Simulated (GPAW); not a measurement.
GaF:

```xyz
2
Lattice="3.1659 0.0000 0.0000 0.0000 3.1659 0.0000 0.0000 0.0000 3.1659" Properties=species:S:1:pos:R:3 pbc="T T T"
Ga    0.0000    0.0000    0.0000
F     1.5830    1.5830    1.5830
```

The cell was built by a generator and needn't be a form met in nature.

- Program: GPAW 26.7.0
- Task: relaxation of cell and atoms
- Functional: RPBE
- Dispersion: D3(BJ)
- Potentials or basis: the program's PAW data sets (release 1.2.1) made for this functional
- Cutoff: 800 eV
- Basis: pw
- k mesh: 8 × 8 × 8
- Occupations: fermi-dirac, width 0.05 eV
- Spin: no spin polarisation

At the start: pressure 28.6 GPa; volume 15.87 Å³/atom.

Question: How do energy, volume and symmetry change on relaxing?

Answer: Over 5 steps the energy falls by 108.1 meV/atom and the volume is 16.69 Å³/atom (+5.2 %); space group Pm-3m (No. 221, to 0.05 Å).

Step by step:
```
step  energy change (eV)  largest force (eV/Å)  pressure (GPa)  volume (Å³)
   1              0.0000                0.0000           28.57        31.73
   2             -0.2141                0.0000           -3.27        33.72
   3             -0.2163                0.0000           -1.44        33.49
   4             -0.2161                0.0000            0.87        33.32
   5             -0.2162                0.0000           -0.10        33.39
```

Final structure:
```
CELL_PARAMETERS angstrom
3.22006 0.00000 0.00000
0.00000 3.22006 0.00000
0.00000 0.00000 3.22006
ATOMIC_POSITIONS crystal
Ga 0.00000 0.00000 0.00000
F 0.50000 0.50000 0.50000
```

Caveat: the data sets keep Ga 3d, Li 1s and Be 1s frozen, and some such compounds lay over 1.5 % in volume off other programs; the real-space grid changes only in steps as the cell moves.

The RPBE+D3(BJ) cell relaxation behind this (2 atoms in its input) took 74 s (wall time) on one thread of Arm Neoverse V1. The host was shared with other jobs.
